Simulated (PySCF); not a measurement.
**NEVPT2(8,6)/SBKJC (core potential) run of H2Se (hydrogen selenide)**

What is the energy change on altering one bond length of H2Se (hydrogen selenide) at NEVPT2(8,6)/SBKJC (core potential)? 

The calculation is run with PySCF 2.14.0.

9 further runs of the same task are left out: 9 set aside as unsound or not needed.

### 1 The molecule

H2Se: 3 atoms, total charge 0, spin state singlet. SMILES: `[SeH2]`. Geometry: relaxed at PBE0-D4/def2-TZVP.

Bond lengths: Se1–H2 1.467 Å, Se1–H3 1.467 Å. Angles: H2–Se1–H3 91.2°.

### 2 The energy at NEVPT2(8,6)/SBKJC (core potential)

The input, job.py:

```python
import numpy
from pyscf import gto, scf, mp, mcscf, mrpt

mol = gto.Mole()
mol.atom = [
    ('Se', (0.560660, -0.274700, 0.280190)),
    ('H', (0.045430, 1.091880, 0.143880)),
    ('H', (-0.606090, -0.817190, -0.424060)),
]
mol.basis = 'sbkjc'
mol.ecp = {'Se': 'sbkjc'}
mol.verbose = 3
mol.max_memory = 1860
mol.build()

hf = scf.RHF(mol)
hf.conv_tol = 1e-10
hf.kernel()
if not hf.converged:
    hf = hf.newton().run(hf.mo_coeff, hf.mo_occ)

pt = mp.MP2(scf.addons.convert_to_uhf(hf)).run()
noons, natorbs = mcscf.addons.make_natural_orbitals(pt)
print('natural occupations', numpy.round(noons[:40], 4))
cas = mcscf.CASSCF(hf, 6, 8)
cas.fix_spin_(ss=0.0)
cas.natorb = True
cas.kernel(natorbs)
e_pt2 = mrpt.NEVPT(cas).kernel()
e_tot = cas.e_tot + e_pt2
print('E(%s) = %.9f' % ('NEVPT2', e_tot))
```

On the command line:

```bash
$ OMP_NUM_THREADS=1 python job.py
```

Standard output:

```text
converged SCF energy = -10.2658147290827
E(UMP2) = -10.3103643384327  E_corr = -0.0445496093500009
E(SCS-UMP2) = -10.3159670953637  E_corr = -0.0501523662810168
natural occupations [1.9955e+00 1.9927e+00 1.9829e+00 1.9807e+00 1.9300e-02 1.5300e-02
 6.1000e-03 3.4000e-03 2.4000e-03 7.0000e-04 5.0000e-04 5.0000e-04]
CASSCF energy = -10.3069432155451
CASCI E = -10.3069432155451  E(CI) = -14.8886240161848  S^2 = 0.0000000
Sr    (-1)',   E = -0.00709692617685
Si    (+1)',   E = -0.00000000000000
Sijrs (0)  ,   E = 0.00000000000000
Sijr  (+1) ,   E = -0.00000000000000
Srsi  (-1) ,   E = -0.00000000000000
Srs   (-2) ,   E = -0.00710533447717
Sij   (+2) ,   E = 0.00000000000000
Sir   (0)' ,   E = -0.00000000000000
Nevpt2 Energy = -0.014202260654018
E(NEVPT2) = -10.321145476
```

It took 0.7 s on 1 thread of AMD EPYC 9R45 (Zen 5), shared host; peak memory 0.12 GiB.

### 3 The distorted shape, same level

The input, input.py:

```python
import numpy
from pyscf import gto, scf, mp, mcscf, mrpt

mol = gto.M(
    atom='Se 1.144008 -0.003468 0.632299; H 0.628778 1.363112 0.495989; H -0.606090 -0.817190 -0.424060',
    ecp={'Se': 'sbkjc'},
    verbose=3,
    basis='sbkjc',
    max_memory=1860,
)

myscf = scf.RHF(mol)
myscf.conv_tol = 1e-10
myscf.kernel()
if not myscf.converged:
    myscf = myscf.newton().run(myscf.mo_coeff, myscf.mo_occ)

pt = mp.MP2(scf.addons.convert_to_uhf(myscf)).run()
noons, natorbs = mcscf.addons.make_natural_orbitals(pt)
print('natural occupations', numpy.round(noons[:40], 4))
cas = mcscf.CASSCF(myscf, 6, 8)
cas.fix_spin_(ss=0.0)
cas.natorb = True
cas.kernel(natorbs)
e_pt2 = mrpt.NEVPT(cas).kernel()
energy = cas.e_tot + e_pt2
print(f'total energy: {energy:.8f} hartree')
```

On the command line:

```bash
$ OMP_NUM_THREADS=1 python input.py
```

Standard output:

```text
converged SCF energy = -10.183546901763
E(UMP2) = -10.2433145463259  E_corr = -0.0597676445629587
E(SCS-UMP2) = -10.2509571295816  E_corr = -0.0674102278186213
natural occupations [1.9945e+00 1.9912e+00 1.9804e+00 1.9386e+00 6.2000e-02 1.8100e-02
 7.6000e-03 3.5000e-03 2.3000e-03 9.0000e-04 6.0000e-04 3.0000e-04]
CASSCF energy = -10.2562690286070
CASCI E = -10.2562690286070  E(CI) = -14.0621730894004  S^2 = 0.0000000
Sr    (-1)',   E = -0.00685213775980
Si    (+1)',   E = -0.00000000000000
Sijrs (0)  ,   E = 0.00000000000000
Sijr  (+1) ,   E = -0.00000000000000
Srsi  (-1) ,   E = -0.00000000000000
Srs   (-2) ,   E = -0.00607229693224
Sij   (+2) ,   E = 0.00000000000000
Sir   (0)' ,   E = -0.00000000000000
Nevpt2 Energy = -0.012924434692043
total energy: -10.26919346 hartree
```

Wall time 0.74 s (1 thread of AMD EPYC 9R45 (Zen 5), shared host); peak memory 0.12 GiB.

### 4 Results

Level: NEVPT2(8,6)/SBKJC (core potential).

```
                                                          quantity         value
                                         first shape: total energy  -10.32115 Eh
                 first shape: dipole moment (Hartree–Fock density)        1.70 D
                  first shape: HOMO energy (Hartree–Fock orbitals)      -9.82 eV
                  first shape: LUMO energy (Hartree–Fock orbitals)       3.90 eV
                first shape: HOMO–LUMO gap (Hartree–Fock orbitals)      13.72 eV
                                     distorted shape: total energy  -10.26919 Eh
             distorted shape: dipole moment (Hartree–Fock density)        1.32 D
              distorted shape: HOMO energy (Hartree–Fock orbitals)      -9.95 eV
              distorted shape: LUMO energy (Hartree–Fock orbitals)       0.10 eV
            distorted shape: HOMO–LUMO gap (Hartree–Fock orbitals)      10.06 eV
energy change with the Se1–H3 bond stretched from 1.467 to 2.200 Å      1.414 eV
```

In words: With the Se1–H3 bond stretched from 1.467 to 2.200 Å the energy rises by 1.41 eV (136 kJ/mol). The first shape isn't relaxed at this level, so the change isn't measured from a minimum. 
